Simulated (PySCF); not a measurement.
# C₃H₁₀SSi: core binding energies at several levels of theory, part 2 of 4

PySCF 2.14.0. Atoms count from 0.

## Step 5: X-ray photoelectron lines: PBE0, X2C

The job: settings as JSON, then the geometry in Å.

```
{"job": {"kind": "xps", "xc": "PBE0"}, "charge": 0, "multiplicity": 1}
Si    -2.239338     0.712279     0.681102
C     -0.688416     0.455787    -0.363328
C      0.466829    -0.200550     0.390455
C      1.699149    -0.399295    -0.478819
S      3.077394    -1.242222     0.354684
H     -1.930778     1.571517     1.866918
H     -2.758018    -0.600483     1.176057
H     -3.307659     1.378225    -0.126282
H     -0.380472     1.438973    -0.761596
H     -0.967939    -0.151940    -1.242118
H      0.741296     0.414814     1.265658
H      0.160153    -1.179086     0.796257
H      2.047933     0.557895    -0.897807
H      1.461243    -1.049374    -1.336411
H      3.292396    -0.294820     1.293327
```

Method: delta-SCF UKS PBE0, pcX-2 on the ionised atom, pcseg-1 elsewhere, spin-free X2C.

Output:

```text
ground state, core basis on atom 0 (Si), 170 functions
  cycle   1  E = -809.17561476  |g| = 2.86e-01
  cycle   2  E = -809.17571418  |g| = 2.96e-01
  cycle   3  E = -809.19988767  |g| = 3.98e-02
  cycle   4  E = -809.20026234  |g| = 1.61e-02
  cycle   5  E = -809.20034283  |g| = 3.50e-03
  cycle   6  E = -809.20034665  |g| = 1.05e-03
  cycle   7  E = -809.20034613  |g| = 2.36e-04
  E(ground) = -809.20035163 Eh
hole in Si 1s of atom 0
  cycle   1  E = -740.34924485  |g| = 4.38e+00
  cycle   2  E = -739.30567052  |g| = 2.21e+00
  cycle   3  E = -734.23776254  |g| = 2.34e+00
  cycle   4  E = -741.36489185  |g| = 3.36e-01
  cycle   5  E = -741.40123286  |g| = 2.22e-01
  cycle   6  E = -741.42567466  |g| = 3.90e-02
  cycle   7  E = -741.42667583  |g| = 8.38e-03
  cycle   8  E = -741.42671650  |g| = 3.60e-03
  cycle   9  E = -741.42672290  |g| = 1.71e-03
  cycle  10  E = -741.42672466  |g| = 3.31e-04
  E(ion) = -741.42672624 Eh   <S^2> = 0.7519   hole on atom = 1.000   binding energy = 1844.214 eV
hole in Si 2p of atom 0
  cycle   1  E = -804.95943663  |g| = 1.22e+00
  cycle   2  E = -804.44087243  |g| = 1.21e+00
  cycle   3  E = -805.18178662  |g| = 3.72e-01
  cycle   4  E = -805.28338934  |g| = 6.04e-02
  cycle   5  E = -805.28539132  |g| = 4.49e-02
  cycle   6  E = -805.28644326  |g| = 1.15e-02
  cycle   7  E = -805.28651025  |g| = 3.22e-03
  cycle   8  E = -805.28651649  |g| = 8.64e-04
  cycle   9  E = -805.28651678  |g| = 4.81e-04
  E(ion) = -805.28650227 Eh   <S^2> = 0.7530   hole on atom = 1.002   binding energy = 106.501 eV
  2p3/2 = 106.305 eV   2p1/2 = 106.921 eV
ground state, core basis on atom 1 (C), 159 functions
  cycle   1  E = -809.13555176  |g| = 5.86e-02
  cycle   2  E = -809.13554798  |g| = 1.63e-02
  cycle   3  E = -809.13555027  |g| = 1.64e-02
  cycle   4  E = -809.13562266  |g| = 1.30e-03
  cycle   5  E = -809.13562237  |g| = 1.38e-04
  E(ground) = -809.13538017 Eh
hole in C 1s of atom 1
  cycle   1  E = -797.91070531  |g| = 1.52e+00
  cycle   2  E = -797.34925926  |g| = 1.74e+00
  cycle   3  E = -798.44602787  |g| = 2.76e-01
  cycle   4  E = -798.47838546  |g| = 7.43e-02
  cycle   5  E = -798.48125002  |g| = 2.50e-02
  cycle   6  E = -798.48156528  |g| = 5.11e-03
  cycle   7  E = -798.48158156  |g| = 2.20e-03
  cycle   8  E = -798.48158618  |g| = 1.00e-03
  cycle   9  E = -798.48158770  |g| = 4.17e-04
  E(ion) = -798.48128529 Eh   <S^2> = 0.7635   hole on atom = 1.000   binding energy = 289.913 eV
ground state, core basis on atom 2 (C), 159 functions
  cycle   1  E = -809.13556880  |g| = 5.92e-02
  cycle   2  E = -809.13554593  |g| = 1.92e-02
  cycle   3  E = -809.13556040  |g| = 1.75e-02
  cycle   4  E = -809.13563407  |g| = 1.17e-03
  cycle   5  E = -809.13563408  |g| = 1.86e-04
  E(ground) = -809.13531055 Eh
hole in C 1s of atom 2
  cycle   1  E = -797.89963471  |g| = 1.52e+00
  cycle   2  E = -797.35260833  |g| = 1.74e+00
  cycle   3  E = -798.42525133  |g| = 2.85e-01
  cycle   4  E = -798.45746085  |g| = 9.39e-02
  cycle   5  E = -798.46194830  |g| = 3.16e-02
  cycle   6  E = -798.46243811  |g| = 5.27e-03
  cycle   7  E = -798.46245836  |g| = 1.86e-03
  cycle   8  E = -798.46246415  |g| = 7.49e-04
  cycle   9  E = -798.46246410  |g| = 2.71e-04
  E(ion) = -798.46208184 Eh   <S^2> = 0.7637   hole on atom = 1.000   binding energy = 290.433 eV
ground state, core basis on atom 3 (C), 159 functions
  cycle   1  E = -809.13604309  |g| = 5.93e-02
  cycle   2  E = -809.13601499  |g| = 2.05e-02
  cycle   3  E = -809.13603033  |g| = 1.89e-02
  cycle   4  E = -809.13611498  |g| = 1.22e-03
  cycle   5  E = -809.13611561  |g| = 1.95e-04
  E(ground) = -809.13580953 Eh
hole in C 1s of atom 3
  cycle   1  E = -797.87720654  |g| = 1.52e+00
  cycle   2  E = -797.21379097  |g| = 1.82e+00
  cycle   3  E = -798.40002838  |g| = 3.14e-01
  cycle   4  E = -798.44165755  |g| = 8.79e-02
  cycle   5  E = -798.44579713  |g| = 2.05e-02
  cycle   6  E = -798.44600379  |g| = 5.72e-03
  cycle   7  E = -798.44602606  |g| = 1.91e-03
  cycle   8  E = -798.44603269  |g| = 8.14e-04
  cycle   9  E = -798.44603365  |g| = 4.10e-04
  E(ion) = -798.44566691 Eh   <S^2> = 0.7667   hole on atom = 1.000   binding energy = 290.894 eV
ground state, core basis on atom 4 (S), 170 functions
  cycle   1  E = -809.27084650  |g| = 2.78e-01
  cycle   2  E = -809.27092309  |g| = 3.52e-02
  cycle   3  E = -809.27087990  |g| = 2.97e-02
  cycle   4  E = -809.27105702  |g| = 6.98e-03
  cycle   5  E = -809.27107007  |g| = 7.60e-04
  cycle   6  E = -809.27107021  |g| = 6.73e-05
  E(ground) = -809.27103187 Eh
hole in S 1s of atom 4
  cycle   1  E = -717.14145356  |g| = 5.13e+00
  cycle   2  E = -715.82530162  |g| = 2.40e+00
  cycle   3  E = -702.99412478  |g| = 2.86e+00
  cycle   4  E = -718.29893763  |g| = 2.38e-01
  cycle   5  E = -718.31201526  |g| = 2.11e-01
  cycle   6  E = -718.33530880  |g| = 3.63e-02
  cycle   7  E = -718.33604844  |g| = 1.14e-02
  cycle   8  E = -718.33612166  |g| = 4.11e-03
  cycle   9  E = -718.33613137  |g| = 1.21e-03
  cycle  10  E = -718.33613150  |g| = 2.68e-04
  E(ion) = -718.33613062 Eh   <S^2> = 0.7516   hole on atom = 1.000   binding energy = 2474.465 eV
hole in S 2p of atom 4
  cycle   1  E = -802.63278215  |g| = 1.51e+00
  cycle   2  E = -802.49268774  |g| = 1.23e+00
  cycle   3  E = -802.99699645  |g| = 3.06e-01
  cycle   4  E = -803.04805052  |g| = 1.08e-01
  cycle   5  E = -803.05367327  |g| = 3.82e-02
  cycle   6  E = -803.05445456  |g| = 3.44e-03
  cycle   7  E = -803.05446192  |g| = 1.44e-03
  cycle   8  E = -803.05446350  |g| = 2.65e-04
  E(ion) = -803.05447161 Eh   <S^2> = 0.7520   hole on atom = 1.001   binding energy = 169.161 eV
  2p3/2 = 168.884 eV   2p1/2 = 170.114 eV
```

It took 67 s on 1 thread of Arm Neoverse V1, shared host; peak memory 0.72 GiB.

The holes in one table. −ε is the ground-state orbital energy:

```tsv
hole	stands for	environment	ΔSCF (eV; 2p as the shell's mean)	−ε (eV)	⟨S²⟩
Si1s on Si0	Si0	silicon bonded to C, 3 H	1844.21	1806.5	0.752
Si2p on Si0	Si0	silicon bonded to C, 3 H	106.51	99.4	0.753
C1s on C1	C1	sp3 CH2 bonded to Si	289.91	278.5	0.763
C1s on C2	C2	sp3 CH2	290.43	278.8	0.764
C1s on C3	C3	sp3 CH2 bonded to S	290.89	279.4	0.767
S1s on S4	S4	thiol sulfur	2474.46	2429.7	0.752
S2p on S4	S4	thiol sulfur	169.29	161.3	0.752
```

With the spin-orbit splitting: Si0 2p3/2 106.30, 2p1/2 106.92 eV; S4 2p3/2 168.88, 2p1/2 170.11 eV. The table gives each 2p level as the mean over the whole 2p shell (two parts 2p3/2, one part 2p1/2), which differs a little from the single hole in the log.

## Step 6: Core holes by ΔSCF: PBE, X2C

Settings changed since step 5:

```diff
@@ -1,2 +1,2 @@
-{"job": {"kind": "xps", "xc": "PBE0"}, "charge": 0, "multiplicity": 1}
+{"job": {"kind": "xps", "xc": "PBE"}, "charge": 0, "multiplicity": 1}
 Si    -2.239338     0.712279     0.681102
```

Level: delta-SCF UKS PBE, pcX-2 on the ionised atom, pcseg-1 elsewhere, spin-free X2C.

Output:

```text
ground state, core basis on atom 0 (Si), 170 functions
  cycle   1  E = -809.06107598  |g| = 4.37e-01
  cycle   2  E = -808.97575031  |g| = 7.04e-01
  cycle   3  E = -809.11611342  |g| = 8.54e-02
  cycle   4  E = -809.11824418  |g| = 2.93e-02
  cycle   5  E = -809.11849155  |g| = 9.56e-03
  cycle   6  E = -809.11851547  |g| = 3.29e-03
  cycle   7  E = -809.11851998  |g| = 5.39e-04
  cycle   8  E = -809.11851685  |g| = 1.26e-04
  E(ground) = -809.11853836 Eh
hole in Si 1s of atom 0
  cycle   1  E = -740.29986942  |g| = 4.42e+00
  cycle   2  E = -736.66539085  |g| = 3.16e+00
  cycle   3  E = -718.32478804  |g| = 3.96e+00
  cycle   4  E = -741.20992841  |g| = 5.19e-01
  cycle   5  E = -741.21712146  |g| = 5.54e-01
  cycle   6  E = -741.38179855  |g| = 8.91e-02
  cycle   7  E = -741.38610121  |g| = 2.74e-02
  cycle   8  E = -741.38644269  |g| = 1.36e-02
  cycle   9  E = -741.38654504  |g| = 3.63e-03
  cycle  10  E = -741.38655179  |g| = 4.44e-04
  E(ion) = -741.38656903 Eh   <S^2> = 0.7515   hole on atom = 1.000   binding energy = 1843.081 eV
hole in Si 2p of atom 0
  cycle   1  E = -804.88608552  |g| = 1.23e+00
  cycle   2  E = -802.84198405  |g| = 1.77e+00
  cycle   3  E = -804.87817118  |g| = 6.65e-01
  cycle   4  E = -805.20202622  |g| = 1.29e-01
  cycle   5  E = -805.20462521  |g| = 1.43e-01
  cycle   6  E = -805.21581553  |g| = 2.98e-02
  cycle   7  E = -805.21627723  |g| = 9.47e-03
  cycle   8  E = -805.21632735  |g| = 3.28e-03
  cycle   9  E = -805.21633422  |g| = 9.87e-04
  cycle  10  E = -805.21633388  |g| = 2.19e-04
  E(ion) = -805.21632684 Eh   <S^2> = 0.7518   hole on atom = 1.002   binding energy = 106.185 eV
  2p3/2 = 105.986 eV   2p1/2 = 106.609 eV
ground state, core basis on atom 1 (C), 159 functions
  cycle   1  E = -809.05257636  |g| = 7.38e-02
  cycle   2  E = -809.05246295  |g| = 2.91e-02
  cycle   3  E = -809.05240657  |g| = 3.35e-02
  cycle   4  E = -809.05271009  |g| = 4.96e-03
  cycle   5  E = -809.05271801  |g| = 4.97e-04
  E(ground) = -809.05238889 Eh
hole in C 1s of atom 1
  cycle   1  E = -797.83916348  |g| = 1.53e+00
  cycle   2  E = -794.54051253  |g| = 2.72e+00
  cycle   3  E = -798.19149283  |g| = 5.59e-01
  cycle   4  E = -798.35626452  |g| = 2.99e-01
  cycle   5  E = -798.40477820  |g| = 1.15e-01
  cycle   6  E = -798.41091709  |g| = 3.97e-02
  cycle   7  E = -798.41172324  |g| = 9.69e-03
  cycle   8  E = -798.41177458  |g| = 3.01e-03
  cycle   9  E = -798.41177968  |g| = 8.71e-04
  cycle  10  E = -798.41178098  |g| = 2.66e-04
  E(ion) = -798.41137480 Eh   <S^2> = 0.7610   hole on atom = 1.000   binding energy = 289.557 eV
ground state, core basis on atom 2 (C), 159 functions
  cycle   1  E = -809.05275314  |g| = 7.32e-02
  cycle   2  E = -809.05264477  |g| = 2.75e-02
  cycle   3  E = -809.05255095  |g| = 3.34e-02
  cycle   4  E = -809.05282359  |g| = 2.87e-03
  cycle   5  E = -809.05282486  |g| = 5.31e-04
  cycle   6  E = -809.05282430  |g| = 9.31e-05
  E(ground) = -809.05238569 Eh
hole in C 1s of atom 2
  cycle   1  E = -797.82949640  |g| = 1.53e+00
  cycle   2  E = -796.30630216  |g| = 2.33e+00
  cycle   3  E = -798.29689332  |g| = 4.26e-01
  cycle   4  E = -798.33565070  |g| = 3.21e-01
  cycle   5  E = -798.39126243  |g| = 7.64e-02
  cycle   6  E = -798.39382575  |g| = 1.59e-02
  cycle   7  E = -798.39397170  |g| = 4.11e-03
  cycle   8  E = -798.39398180  |g| = 1.44e-03
  cycle   9  E = -798.39398204  |g| = 4.51e-04
  E(ion) = -798.39346953 Eh   <S^2> = 0.7611   hole on atom = 1.000   binding energy = 290.044 eV
ground state, core basis on atom 3 (C), 159 functions
  cycle   1  E = -809.05312917  |g| = 7.34e-02
  cycle   2  E = -809.05296078  |g| = 3.18e-02
  cycle   3  E = -809.05282056  |g| = 3.95e-02
  cycle   4  E = -809.05320968  |g| = 3.23e-03
  cycle   5  E = -809.05321353  |g| = 5.78e-04
  cycle   6  E = -809.05321289  |g| = 1.30e-04
  E(ground) = -809.05280274 Eh
hole in C 1s of atom 3
  cycle   1  E = -797.80790908  |g| = 1.53e+00
  cycle   2  E = -795.68257347  |g| = 2.45e+00
  cycle   3  E = -798.26164720  |g| = 4.44e-01
  cycle   4  E = -798.35313014  |g| = 2.01e-01
  cycle   5  E = -798.37393367  |g| = 8.56e-02
  cycle   6  E = -798.37750018  |g| = 1.98e-02
  cycle   7  E = -798.37771065  |g| = 5.24e-03
  cycle   8  E = -798.37772541  |g| = 2.28e-03
  cycle   9  E = -798.37773034  |g| = 8.04e-04
  cycle  10  E = -798.37773058  |g| = 3.78e-04
  E(ion) = -798.37723965 Eh   <S^2> = 0.7631   hole on atom = 1.000   binding energy = 290.497 eV
ground state, core basis on atom 4 (S), 170 functions
  cycle   1  E = -809.18934983  |g| = 3.55e-01
  cycle   2  E = -809.18938787  |g| = 5.09e-02
  cycle   3  E = -809.18913996  |g| = 4.99e-02
  cycle   4  E = -809.18959207  |g| = 1.67e-02
  cycle   5  E = -809.18966615  |g| = 2.67e-03
  cycle   6  E = -809.18966718  |g| = 2.92e-04
  E(ground) = -809.18958936 Eh
hole in S 1s of atom 4
  cycle   1  E = -717.10154647  |g| = 5.17e+00
  cycle   2  E = -712.26082416  |g| = 3.17e+00
  cycle   3  E = -673.36754756  |g| = 4.63e+00
  cycle   4  E = -717.97227701  |g| = 7.27e-01
  cycle   5  E = -718.07212029  |g| = 6.60e-01
  cycle   6  E = -718.29459290  |g| = 1.36e-01
  cycle   7  E = -718.30191598  |g| = 7.42e-02
  cycle   8  E = -718.30483549  |g| = 1.82e-02
  cycle   9  E = -718.30500875  |g| = 4.18e-03
  cycle  10  E = -718.30501739  |g| = 7.84e-04
  cycle  11  E = -718.30501889  |g| = 2.88e-04
  E(ion) = -718.30498390 Eh   <S^2> = 0.7512   hole on atom = 1.000   binding energy = 2473.096 eV
hole in S 2p of atom 4
  cycle   1  E = -802.56450521  |g| = 1.53e+00
  cycle   2  E = -799.15511023  |g| = 2.35e+00
  cycle   3  E = -802.56700736  |g| = 7.53e-01
  cycle   4  E = -802.96130305  |g| = 2.20e-01
  cycle   5  E = -802.96933087  |g| = 1.91e-01
  cycle   6  E = -802.98865164  |g| = 2.66e-02
  cycle   7  E = -802.98904245  |g| = 9.99e-03
  cycle   8  E = -802.98909533  |g| = 3.36e-03
  cycle   9  E = -802.98910039  |g| = 7.69e-04
  cycle  10  E = -802.98910092  |g| = 1.65e-04
  E(ion) = -802.98908099 Eh   <S^2> = 0.7512   hole on atom = 1.001   binding energy = 168.724 eV
  2p3/2 = 168.476 eV   2p1/2 = 169.723 eV
```

Run time: 37 s. Hardware: 1 thread of Arm Neoverse V1, shared host; peak memory 0.62 GiB.

Binding energies by hole, beside the orbital energy of the ground state; the difference holds orbital relaxation and, for a density functional, its self-interaction error:

```tsv
hole	stands for	environment	ΔSCF (eV; 2p as the shell's mean)	−ε (eV)	⟨S²⟩
Si1s on Si0	Si0	silicon bonded to C, 3 H	1843.08	1783.3	0.751
Si2p on Si0	Si0	silicon bonded to C, 3 H	106.19	93.9	0.752
C1s on C1	C1	sp3 CH2 bonded to Si	289.56	269.3	0.761
C1s on C2	C2	sp3 CH2	290.04	269.5	0.761
C1s on C3	C3	sp3 CH2 bonded to S	290.50	270.1	0.763
S1s on S4	S4	thiol sulfur	2473.10	2402.8	0.751
S2p on S4	S4	thiol sulfur	168.89	154.6	0.751
```

With the spin-orbit splitting: Si0 2p3/2 105.99, 2p1/2 106.61 eV; S4 2p3/2 168.48, 2p1/2 169.72 eV. The table gives each 2p level as the mean over the whole 2p shell (two parts 2p3/2, one part 2p1/2), which differs a little from the single hole in the log.

(Continued in part 3 of 4.)
